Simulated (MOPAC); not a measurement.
**CH3BO2S (SMILES OC1(O)BS1), step by step**

Aim: a geometry optimisation (singlet CH3BO2S, PM6), then a structure relaxation (singlet CH3BO2S, PM6), then a calculation of the kind “saddle” (singlet CH3BO2S, PM6), then a transition-state search (singlet CH3BO2S, PM6), then the harmonic vibrations (singlet CH3BO2S, PM6), then a reaction path (singlet CH3BO2S, PM6) of CH3BO2S. 

Program for the calculation: MOPAC 23.2.5.

7 further runs of the same task are left out: 2 that didn't finish, 5 set aside as unsound or not needed.

### Step 1. The molecule

CH3BO2S: 8 atoms, total charge 0, spin state singlet. As SMILES, `OC1(O)BS1`. Geometry: relaxed at GFN2-xTB. This is one conformer, not always the lowest. The run starts from this shape.

Bond lengths: O1–C2 1.351 Å, C2–O3 1.350 Å, C2–B4 1.537 Å, B4–S5 1.723 Å, O1–H6 0.964 Å, O3–H7 0.964 Å, B4–H8 1.157 Å. Angles: O1–C2–O3 108.6°, O1–C2–B4 125.5°, O3–C2–B4 125.8°, C2–B4–S5 79.7°, C2–O1–H6 111.3°, C2–O3–H7 111.3°, C2–B4–H8 142.0°, S5–B4–H8 138.4°. A long bond or contact: C2–S5 2.093 Å.

### Step 2. A geometry optimisation at PM6 (run 1)

Contents of calc.mop:

```
PM6 GNORM=0.2 CYCLES=200 THREADS=1 AUX(PRECISION=6)
CH3BO2S, PM6

O     -0.381600 +1     1.397460 +1     0.708340 +1
C      0.179810 +1     0.260100 +1     0.243070 +1
O      1.501620 +1     0.289020 +1     0.517390 +1
B     -0.576840 +1    -0.908330 +1    -0.407820 +1
S     -0.172020 +1     0.014790 +1    -1.805120 +1
H     -1.340440 +1     1.379610 +1     0.610000 +1
H      1.926130 +1    -0.544820 +1     0.284980 +1
H     -1.136660 +1    -1.887830 +1    -0.150850 +1
```

Command:

```console
mopac calc.mop
```

calc.out:

```text
MOPAC v23.2.5
PM6 CALCULATION RESULTS
[...]
 *  GNORM      - EXIT WHEN GRADIENT NORM DROPS BELOW 0.200
[...]
           Empirical Formula: C H3 O2 B S  =     8 atoms
      MOLECULAR POINT GROUP   :   Cs
[...]
 CYCLE:     1 TIME:   0.008 TIME LEFT:  2.00D  GRAD.:    59.777 HEAT: -61.46288
[...]
 CYCLE:    21 TIME:   0.000 TIME LEFT:  2.00D  GRAD.:     0.181 HEAT: -66.08909
[...]
     SCF FIELD WAS ACHIEVED
[...]
          FINAL HEAT OF FORMATION =        -66.08898 KCAL/MOL =    -276.51631 KJ/MOL
          COSMO AREA              =        115.58 SQUARE ANGSTROMS
          COSMO VOLUME            =        103.56 CUBIC ANGSTROMS
          GRADIENT NORM           =          0.18135          =       0.06412 PER ATOM
          IONIZATION POTENTIAL    =          8.766336 EV
          HOMO LUMO ENERGIES (EV) =         -8.766 -0.945
          NO. OF FILLED LEVELS    =         14
          MOLECULAR WEIGHT        =         89.9035         POINT GROUP:  C1
[...]
                             CARTESIAN COORDINATES
   1    O       -0.345712546     1.398503882     0.850059626
   2    C        0.192337709     0.267952928     0.381762018
   3    O        1.501832594     0.315054871     0.643379749
   4    B       -0.552804861    -0.827841326    -0.542094964
   5    S       -0.245245967    -0.109063514    -2.018318080
   6    H       -1.327632700     1.472263389     0.629533595
   7    H        1.997398253    -0.468853958     0.243822780
   8    H       -1.073537772    -1.756518022    -0.032451310
           Empirical Formula: C H3 O2 B S  =     8 atoms
      MOLECULAR POINT GROUP   :   C1
[...]
              NET ATOMIC CHARGES AND DIPOLE CONTRIBUTIONS
  ATOM NO.   TYPE          CHARGE      No. of ELECS.   s-Pop       p-Pop       d-Pop
    1          O          -0.395542        6.3955     1.80017     4.59537
    2          C           0.501819        3.4982     1.29575     2.20243
    3          O          -0.394733        6.3947     1.80030     4.59443
    4          B          -0.060808        3.0608     1.12667     1.93414
    5          S          -0.503999        6.5040     1.95786     4.44542     0.10071
    6          H           0.365380        0.6346     0.63462
    7          H           0.366647        0.6334     0.63335
    8          H           0.121234        0.8788     0.87877
 DIPOLE           X         Y         Z       TOTAL
 POINT-CHG.    -0.409    -1.367     4.645     4.859
 HYBRID         0.504     1.001    -0.992     1.497
 SUM            0.095    -0.366     3.653     3.673
[...]
 * JOB ENDED NORMALLY *
[...]
```

Wall time 0.1 s (1 thread of AMD EPYC 9R45 (Zen 5), shared host).

Steps, from the record of the run:

```tsv
step	energy from the first frame kept (eV)	largest force (eV/Å)
0	0.0000	1.4500
1	-0.0820	1.3880
2	-0.1057	0.9286
3	-0.1226	0.6656
4	-0.1361	0.5149
5	-0.1437	0.4848
6	-0.1569	0.2526
7	-0.1693	0.1905
8	-0.1855	0.3283
9	-0.1947	0.1856
10	-0.1978	0.1090
11	-0.1990	0.0887
12	-0.1997	0.0747
13	-0.2000	0.0290
14	-0.2001	0.0252
15	-0.2003	0.0518
16	-0.2005	0.0345
17	-0.2005	0.0188
18	-0.2006	0.0141
19	-0.2004	0.0394
20	-0.2006	0.0056
```

After the run. Bond lengths: O1–C2 1.337 Å, C2–O3 1.336 Å, C2–B4 1.615 Å, B4–S5 1.670 Å, O1–H6 1.009 Å, O3–H7 1.010 Å, B4–H8 1.180 Å. Angles: O1–C2–O3 107.2°, O1–C2–B4 126.0°, O3–C2–B4 126.0°, C2–B4–S5 97.4°, C2–O1–H6 112.1°, C2–O3–H7 112.1°, C2–B4–H8 119.4°, S5–B4–H8 143.3°.

### Step 3. Base: a geometry optimisation at PM6 (run 2)

Contents of input.mop:

```
PM6 GNORM=0.2 CYCLES=200 SINGLET THREADS=1 AUX(PRECISION=6)
CH3BO2S, PM6

O     -0.381600 1     1.397460 1     0.708340 1
C      0.179810 1     0.260100 1     0.243070 1
O      1.501620 1     0.289020 1     0.517390 1
B     -0.576840 1    -0.908330 1    -0.407820 1
S     -0.172020 1     0.014790 1    -1.805120 1
H     -1.340440 1     1.379610 1     0.610000 1
H      1.926130 1    -0.544820 1     0.284980 1
H      0.265318 1     0.239626 1     1.295947 1
```

Command:

```console
mopac input.mop
```

input.out:

```text
MOPAC v23.2.5
PM6 CALCULATION RESULTS
[...]
 *  GNORM      - EXIT WHEN GRADIENT NORM DROPS BELOW 0.200
[...]
           Empirical Formula: C H3 O2 B S  =     8 atoms
      MOLECULAR POINT GROUP   :   Cs
[...]
 CYCLE:     1 TIME:   0.008 TIME LEFT:  2.00D  GRAD.:   319.856 HEAT:  90.00422
[...]
 CYCLE:    85 TIME:   0.000 TIME LEFT:  2.00D  GRAD.:     0.079 HEAT: -42.09862
[...]
     SCF FIELD WAS ACHIEVED
[...]
          FINAL HEAT OF FORMATION =        -42.09862 KCAL/MOL =    -176.14061 KJ/MOL
          COSMO AREA              =        120.05 SQUARE ANGSTROMS
          COSMO VOLUME            =        108.84 CUBIC ANGSTROMS
          GRADIENT NORM           =          0.07893          =       0.02791 PER ATOM
          IONIZATION POTENTIAL    =          8.929016 EV
          HOMO LUMO ENERGIES (EV) =         -8.929 -0.816
          NO. OF FILLED LEVELS    =         14
          MOLECULAR WEIGHT        =         89.9035         POINT GROUP:  C1
[...]
                             CARTESIAN COORDINATES
   1    O       -0.557251844     1.275011303     0.635411772
   2    C        0.396953072     0.277899127     0.475764055
   3    O        1.684295450     0.784467717     0.485672075
   4    B       -1.637158020    -1.008248423    -1.241104276
   5    S        0.142142512    -0.522964006    -1.182923349
   6    H       -0.472230350     2.024021351     0.009135683
   7    H        1.946765725     1.272542414    -0.325686391
   8    H        0.299526074    -0.409583647     1.340953118
           Empirical Formula: C H3 O2 B S  =     8 atoms
      MOLECULAR POINT GROUP   :   C1
[...]
              NET ATOMIC CHARGES AND DIPOLE CONTRIBUTIONS
  ATOM NO.   TYPE          CHARGE      No. of ELECS.   s-Pop       p-Pop       d-Pop
    1          O          -0.552326        6.5523     1.80043     4.75190
    2          C           0.464631        3.5354     1.11530     2.42007
    3          O          -0.533923        6.5339     1.79732     4.73660
    4          B           0.444812        2.5552     1.94072     0.61447
    5          S          -0.672222        6.6722     1.93755     4.63073     0.10394
    6          H           0.333760        0.6662     0.66624
    7          H           0.337204        0.6628     0.66280
    8          H           0.178063        0.8219     0.82194
 DIPOLE           X         Y         Z       TOTAL
 POINT-CHG.    -3.260    -0.284    -0.068     3.273
 HYBRID         2.088     0.840    -0.944     2.441
 SUM           -1.172     0.556    -1.011     1.645
[...]
 * JOB ENDED NORMALLY *
[...]
```

Wall time 0.22 s (1 thread of AMD EPYC 9R45 (Zen 5), shared host).

Steps, from the record of the run:

```tsv
step	energy from the first frame kept (eV)	largest force (eV/Å)
0	0.0000	8.1893
4	-3.5046	2.8571
8	-4.6877	2.0611
12	-5.0012	0.4361
16	-5.1227	0.3908
20	-5.1822	0.1627
24	-5.2883	0.6471
28	-5.5265	0.8685
32	-5.6217	0.2649
36	-5.6386	0.1383
40	-5.6487	0.1099
44	-5.6738	0.4318
48	-5.6944	0.1438
52	-5.7000	0.0928
56	-5.7006	0.0147
60	-5.7008	0.0194
64	-5.7021	0.1241
68	-5.7113	0.1812
72	-5.7188	0.1491
76	-5.7259	0.1400
80	-5.7282	0.0272
84	-5.7285	0.0021
```

After the run. Bond lengths: O1–C2 1.389 Å, C2–O3 1.383 Å, C2–S5 1.859 Å, B4–S5 1.845 Å, O1–H6 0.980 Å, O3–H7 0.983 Å, C2–H8 1.109 Å. Angles: O1–C2–O3 112.1°, O1–C2–S5 108.5°, O3–C2–S5 107.0°, C2–S5–B4 105.9°, O1–C2–H8 107.1°, O3–C2–H8 107.6°, S5–C2–H8 114.6°, C2–O1–H6 114.6°, C2–O3–H7 115.1°.

### Step 4. A calculation of the kind “saddle” at PM6 (run 3)

Contents of job.mop:

```
XYZ SADDLE BAR=0.03 PM6 THREADS=1 AUX(PRECISION=6)
job CH3BO2S
OC1(O)BS1
O     -0.345713     1.398504     0.850060
C      0.192338     0.267953     0.381762
O      1.501833     0.315055     0.643380
B     -0.552805    -0.827841    -0.542095
S     -0.245246    -0.109064    -2.018318
H     -1.327633     1.472263     0.629534
H      1.997398    -0.468854     0.243823
H     -1.073538    -1.756518    -0.032451

O     -0.557252     1.275011     0.635412
C      0.396953     0.277899     0.475764
O      1.684295     0.784468     0.485672
B     -1.637158    -1.008248    -1.241104
S      0.142143    -0.522964    -1.182923
H     -0.472230     2.024021     0.009136
H      1.946766     1.272542    -0.325686
H      0.299526    -0.409584     1.340953
```

Command:

```console
mopac job.mop
```

job.out:

```text
MOPAC v23.2.5
PM6 CALCULATION RESULTS
[...]
           Empirical Formula: C H3 O2 B S  =     8 atoms
      MOLECULAR POINT GROUP   :   C1
[...]
 GRADIENT NORM       0.074807
[...]
 GRADIENT NORM      11.902616
[...]
 GRADIENT NORM      14.079770
[...]
     SCF FIELD WAS ACHIEVED
[...]
          FINAL HEAT OF FORMATION =        -22.00448 KCAL/MOL =     -92.06676 KJ/MOL
          COSMO AREA              =        114.74 SQUARE ANGSTROMS
          COSMO VOLUME            =        103.67 CUBIC ANGSTROMS
          GRADIENT NORM           =          6.79242          =       2.40148 PER ATOM
          IONIZATION POTENTIAL    =          9.073488 EV
          HOMO LUMO ENERGIES (EV) =         -9.073 -0.590
          NO. OF FILLED LEVELS    =         14
          MOLECULAR WEIGHT        =         89.9035         POINT GROUP:  Cs
[...]
                             CARTESIAN COORDINATES
   1    O       -0.568672221     1.420185091     0.414072149
   2    C        0.189784976     0.354755045     0.050997702
   3    O        1.516214300     0.472509220     0.323919051
   4    B       -0.595283698    -1.292505373    -0.270581518
   5    S       -0.176451741    -0.288860266    -1.685031582
   6    H       -0.343256040     2.266658851    -0.023013611
   7    H        1.952941149     1.254942375    -0.075903393
   8    H       -0.340773755    -0.839361559     0.906562762
           Empirical Formula: C H3 O2 B S  =     8 atoms
      MOLECULAR POINT GROUP   :   Cs
[...]
              NET ATOMIC CHARGES AND DIPOLE CONTRIBUTIONS
  ATOM NO.   TYPE          CHARGE      No. of ELECS.   s-Pop       p-Pop       d-Pop
    1          O          -0.507174        6.5072     1.78639     4.72078
    2          C           0.286123        3.7139     1.20217     2.51171
    3          O          -0.502790        6.5028     1.78964     4.71315
    4          B           0.209369        2.7906     1.61342     1.17721
    5          S          -0.395024        6.3950     1.95324     4.31709     0.12469
    6          H           0.323819        0.6762     0.67618
    7          H           0.323154        0.6768     0.67685
    8          H           0.262523        0.7375     0.73748
 DIPOLE           X         Y         Z       TOTAL
 POINT-CHG.    -0.212    -0.450     2.194     2.249
 HYBRID         0.791     1.907    -2.328     3.112
 SUM            0.579     1.457    -0.135     1.574
[...]
 * JOB ENDED NORMALLY *
[...]
```

Wall time 1.3 s (1 thread of AMD EPYC 9R45 (Zen 5), shared host).

### Step 5. Base: a saddle-point search at PM6 (run 4)

Contents of ch3bo2s.mop:

```
gnorm=0.1 cycles=150 ts pm6 aux(precision=9) threads=1


O     -0.568672 +1     1.420185 +1     0.414072 +1
C      0.189785 +1     0.354755 +1     0.050998 +1
O      1.516214 +1     0.472509 +1     0.323919 +1
B     -0.595284 +1    -1.292505 +1    -0.270582 +1
S     -0.176452 +1    -0.288860 +1    -1.685032 +1
H     -0.343256 +1     2.266659 +1    -0.023014 +1
H      1.952941 +1     1.254942 +1    -0.075903 +1
H     -0.340774 +1    -0.839362 +1     0.906563 +1
```

Command:

```console
mopac ch3bo2s.mop
```

ch3bo2s.out:

```text
MOPAC v23.2.5
PM6 CALCULATION RESULTS
[...]
 *  GNORM      - EXIT WHEN GRADIENT NORM DROPS BELOW 0.100
[...]
           Empirical Formula: C H3 O2 B S  =     8 atoms
      MOLECULAR POINT GROUP   :   Cs
[...]
 CYCLE:     1 TIME:   0.039 TIME LEFT:  2.00D  GRAD.:    13.424 HEAT: -21.96837
[...]
 CYCLE:     7 TIME:   0.000 TIME LEFT:  2.00D  GRAD.:     0.039 HEAT: -21.80771
[...]
     SCF FIELD WAS ACHIEVED
[...]
          FINAL HEAT OF FORMATION =        -21.80771 KCAL/MOL =     -91.24345 KJ/MOL
          COSMO AREA              =        115.08 SQUARE ANGSTROMS
          COSMO VOLUME            =        103.96 CUBIC ANGSTROMS
          GRADIENT NORM           =          0.03939          =       0.01393 PER ATOM
          IONIZATION POTENTIAL    =          9.080834 EV
          HOMO LUMO ENERGIES (EV) =         -9.081 -0.536
          NO. OF FILLED LEVELS    =         14
          MOLECULAR WEIGHT        =         89.9035         POINT GROUP:  Cs
[...]
                             CARTESIAN COORDINATES
   1    O       -0.579686011     1.422801776     0.408093148
   2    C        0.185336722     0.360649615     0.030791006
   3    O        1.510950517     0.466843450     0.326444306
   4    B       -0.593460519    -1.318973243    -0.264200883
   5    S       -0.175297728    -0.282451262    -1.678918549
   6    H       -0.323176933     2.284510325     0.013705140
   7    H        1.969174439     1.236508870    -0.075485158
   8    H       -0.309359408    -0.796444607     0.897564666
           Empirical Formula: C H3 O2 B S  =     8 atoms
      MOLECULAR POINT GROUP   :   Cs
[...]
              NET ATOMIC CHARGES AND DIPOLE CONTRIBUTIONS
  ATOM NO.   TYPE          CHARGE      No. of ELECS.   s-Pop       p-Pop       d-Pop
    1          O          -0.509237        6.5092     1.79075     4.71849
    2          C           0.293620        3.7064     1.17916     2.52722
    3          O          -0.509326        6.5093     1.79078     4.71855
    4          B           0.206024        2.7940     1.67447     1.11951
    5          S          -0.390386        6.3904     1.95285     4.31203     0.12550
    6          H           0.325304        0.6747     0.67470
    7          H           0.325294        0.6747     0.67471
    8          H           0.258707        0.7413     0.74129
 DIPOLE           X         Y         Z       TOTAL
 POINT-CHG.    -0.088    -0.377     2.152     2.187
 HYBRID         0.756     1.847    -2.258     3.013
 SUM            0.667     1.469    -0.106     1.617
[...]
 * JOB ENDED NORMALLY *
[...]
```

It took 0.08 s on 1 thread of AMD EPYC 9R45 (Zen 5), shared host.

The path in brief:

```tsv
step	energy from the first frame kept (eV)	largest force (eV/Å)
0	0.0000	0.3913
1	0.0073	0.0838
2	0.0070	0.0330
3	0.0070	0.0114
4	0.0070	0.0063
5	0.0070	0.0030
6	0.0070	0.0011
```

After the run. Bond lengths: O1–C2 1.362 Å, C2–O3 1.362 Å, C2–S5 1.862 Å, B4–S5 1.803 Å, O1–H6 0.982 Å, O3–H7 0.982 Å, B4–H8 1.305 Å. Angles: O1–C2–O3 115.2°, O1–C2–S5 114.5°, O3–C2–S5 114.5°, C2–S5–B4 61.5°, C2–O1–H6 115.2°, C2–O3–H7 115.2°, S5–B4–H8 114.7°. A long bond or contact: C2–B4 1.875 Å.

### Step 6. Base: the harmonic vibrations at PM6 (run 5)

Contents of calc.mop:

```
FORCE PM6 AUX(PRECISION=9) THREADS=1
frequencies of CH3BO2S

O     -0.579686 +1     1.422802 +1     0.408093 +1
C      0.185337 +1     0.360650 +1     0.030791 +1
O      1.510951 +1     0.466843 +1     0.326444 +1
B     -0.593461 +1    -1.318973 +1    -0.264201 +1
S     -0.175298 +1    -0.282451 +1    -1.678919 +1
H     -0.323177 +1     2.284510 +1     0.013705 +1
H      1.969174 +1     1.236509 +1    -0.075485 +1
H     -0.309359 +1    -0.796445 +1     0.897565 +1
```

Command:

```console
mopac calc.mop
```

calc.out:

```text
MOPAC v23.2.5
PM6 CALCULATION RESULTS
[...]
           Empirical Formula: C H3 O2 B S  =     8 atoms
      MOLECULAR POINT GROUP   :   Cs
[...]
 DIPOLE           X         Y         Z       TOTAL
 POINT-CHG.    -0.351     0.554     2.086     2.187
 HYBRID        -0.390     0.614    -2.924     3.013
 SUM           -0.741     1.168    -0.838     1.617
          GRADIENT NORM =   0.07320
[...]
         ENERGY IS NOT MEANINGFULL. ZERO POINT ENERGY PRINTED
[...]
 FREQUENCY         -1182.02         B 4 -- H 8         -61.7% (-96.3%)     18.4%
[...]
 FREQUENCY           115.95         O 3 -- H 7         +40.8% (151.4%)      0.9%
[...]
 FREQUENCY          1318.02         C 2 -- O 3         +17.5% ( 55.1%)     35.9%
[...]
 FREQUENCY          2315.73         B 4 -- H 8         +52.0% ( 98.9%)     89.9%
[...]
 FREQUENCY          2493.93         O 3 -- H 7         +49.8% ( 70.9%)     98.1%
[...]
 FREQUENCY          2517.80         O 1 -- H 6         +49.7% ( 70.1%)     97.7%
[...]
           FORCE CONSTANT IN CARTESIAN COORDINATES (Millidynes/A)
    ATOM   CHEMICAL       X               Y               Z
   NUMBER   SYMBOL  FORCE CONSTANT  FORCE CONSTANT  FORCE CONSTANT
      1       O        6.821527        1.456982        2.536184
      2       C        7.053705        6.773398        2.036949
      3       O        2.158342        6.120363        2.535989
      4       B        0.650231        1.212614        3.667036
      5       S        0.695144        1.138156        4.271604
      6       H        1.600081        0.716716        1.968736
      7       H        0.343307        1.974331        1.967895
      8       H        0.377549        0.399347        1.921529
[...]
 * JOB ENDED NORMALLY *
[...]
```

Wall time 0.14 s (1 thread of AMD EPYC 9R45 (Zen 5), shared host).

### Step 7. Base: a reaction path at PM6 (path step 0.1 angstrom) (run 6)

Contents of calc.mop:

```
PM6 CYCLES=60 X-PRIORITY=0.1 IRC=1* AUX(PRECISION=6) T=10M THREADS=1
irc of CH3BO2S

O -0.579686 1 1.422802 1 0.408093 1
C 0.185337 1 0.360650 1 0.030791 1
O 1.510951 1 0.466843 1 0.326444 1
B -0.593461 1 -1.318973 1 -0.264201 1
S -0.175298 1 -0.282451 1 -1.678919 1
H -0.323177 1 2.284510 1 0.013705 1
H 1.969174 1 1.236509 1 -0.075485 1
H -0.309359 1 -0.796445 1 0.897565 1
```

Command:

```console
mopac calc.mop
```

calc.out:

```text
MOPAC v23.2.5
PM6 CALCULATION RESULTS
[...]
          CARTESIAN COORDINATES
    NO.       ATOM           X           Y           Z
     1         O         -0.5797      1.4228      0.4081
     2         C          0.1853      0.3607      0.0308
     3         O          1.5110      0.4668      0.3264
     4         B         -0.5935     -1.3190     -0.2642
     5         S         -0.1753     -0.2825     -1.6789
     6         H         -0.3232      2.2845      0.0137
     7         H          1.9692      1.2365     -0.0755
     8         H         -0.3094     -0.7964      0.8976
           Empirical Formula: C H3 O2 B S  =     8 atoms
      MOLECULAR POINT GROUP   :   Cs
[...]
 DIPOLE           X         Y         Z       TOTAL
 POINT-CHG.    -0.351     0.554     2.086     2.186
 HYBRID        -0.390     0.614    -2.924     3.013
 SUM           -0.741     1.167    -0.838     1.617
          GRADIENT NORM =   0.08754
[...]
     POINT   POTENTIAL  +  ENERGY LOST   =   TOTAL      ERROR    REF%   MOVEMENT
       1     -21.80771      0.00000        -21.80771   0.00000     1   %  0.0000
[...]
     POINT   POTENTIAL  +  ENERGY LOST   =   TOTAL      ERROR    REF%   MOVEMENT
       1     -21.80771      0.00000        -21.80771   0.00000     1   %  0.0000
[...]
 * JOB ENDED NORMALLY *
[...]
```

Wall time 2.8 s (1 thread of AMD EPYC 9R45 (Zen 5), shared host).

Step by step:

```tsv
step	energy from the first frame kept (eV)
0	0.0000
3	0.0089
6	0.0291
9	0.0611
12	0.1039
15	0.1555
18	0.2123
21	0.2722
24	0.3378
27	0.4144
30	0.5089
33	0.6261
36	0.7893
39	0.8322
42	0.5922
45	0.1891
48	-0.2493
51	-0.6456
54	-0.9511
57	-1.1399
60	-1.2150
63	-1.2395
66	-1.2501
68	-1.2531
```

### Step 8. Results

| quantity | value |
| --- | --- |
| run 1, PM6: dipole moment | 3.67 D |
| run 1, PM6: HOMO energy | -8.77 eV |
| run 1, PM6: LUMO energy | -0.94 eV |
| run 1, PM6: HOMO–LUMO gap | 7.82 eV |
| run 1, PM6: heat of formation | -66.1 kcal/mol |
| base, run 2: dipole moment | 1.64 D |
| base, run 2: HOMO energy | -8.93 eV |
| base, run 2: LUMO energy | -0.82 eV |
| base, run 2: HOMO–LUMO gap | 8.11 eV |
| base, run 2: heat of formation | -42.1 kcal/mol |
| run 3, PM6: dipole moment | 1.57 D |
| run 3, PM6: HOMO energy | -9.07 eV |
| run 3, PM6: LUMO energy | -0.59 eV |
| run 3, PM6: HOMO–LUMO gap | 8.48 eV |
| run 3, PM6: heat of formation | -22.0 kcal/mol |
| base, run 4: dipole moment | 1.62 D |
| base, run 4: HOMO energy | -9.08 eV |
| base, run 4: LUMO energy | -0.54 eV |
| base, run 4: HOMO–LUMO gap | 8.54 eV |
| base, run 4: heat of formation | -21.8 kcal/mol |
| base, run 5: heat of formation | -21.8 kcal/mol |
| base, run 5: lowest harmonic wavenumber | 1182i cm⁻¹ (imaginary) |
| base, run 5: highest harmonic wavenumber | 2518 cm⁻¹ |
| base, run 6: heat of formation | -21.8 kcal/mol |

In words: The optimisation (run 1, PM6) took 20 steps and changed the energy by -0.201 eV. The optimisation (base, run 2) took 84 steps and changed the energy by -5.729 eV. Bonds broke or formed on the way. 1 mode is imaginary (lowest 1182i cm⁻¹): a first-order saddle point.
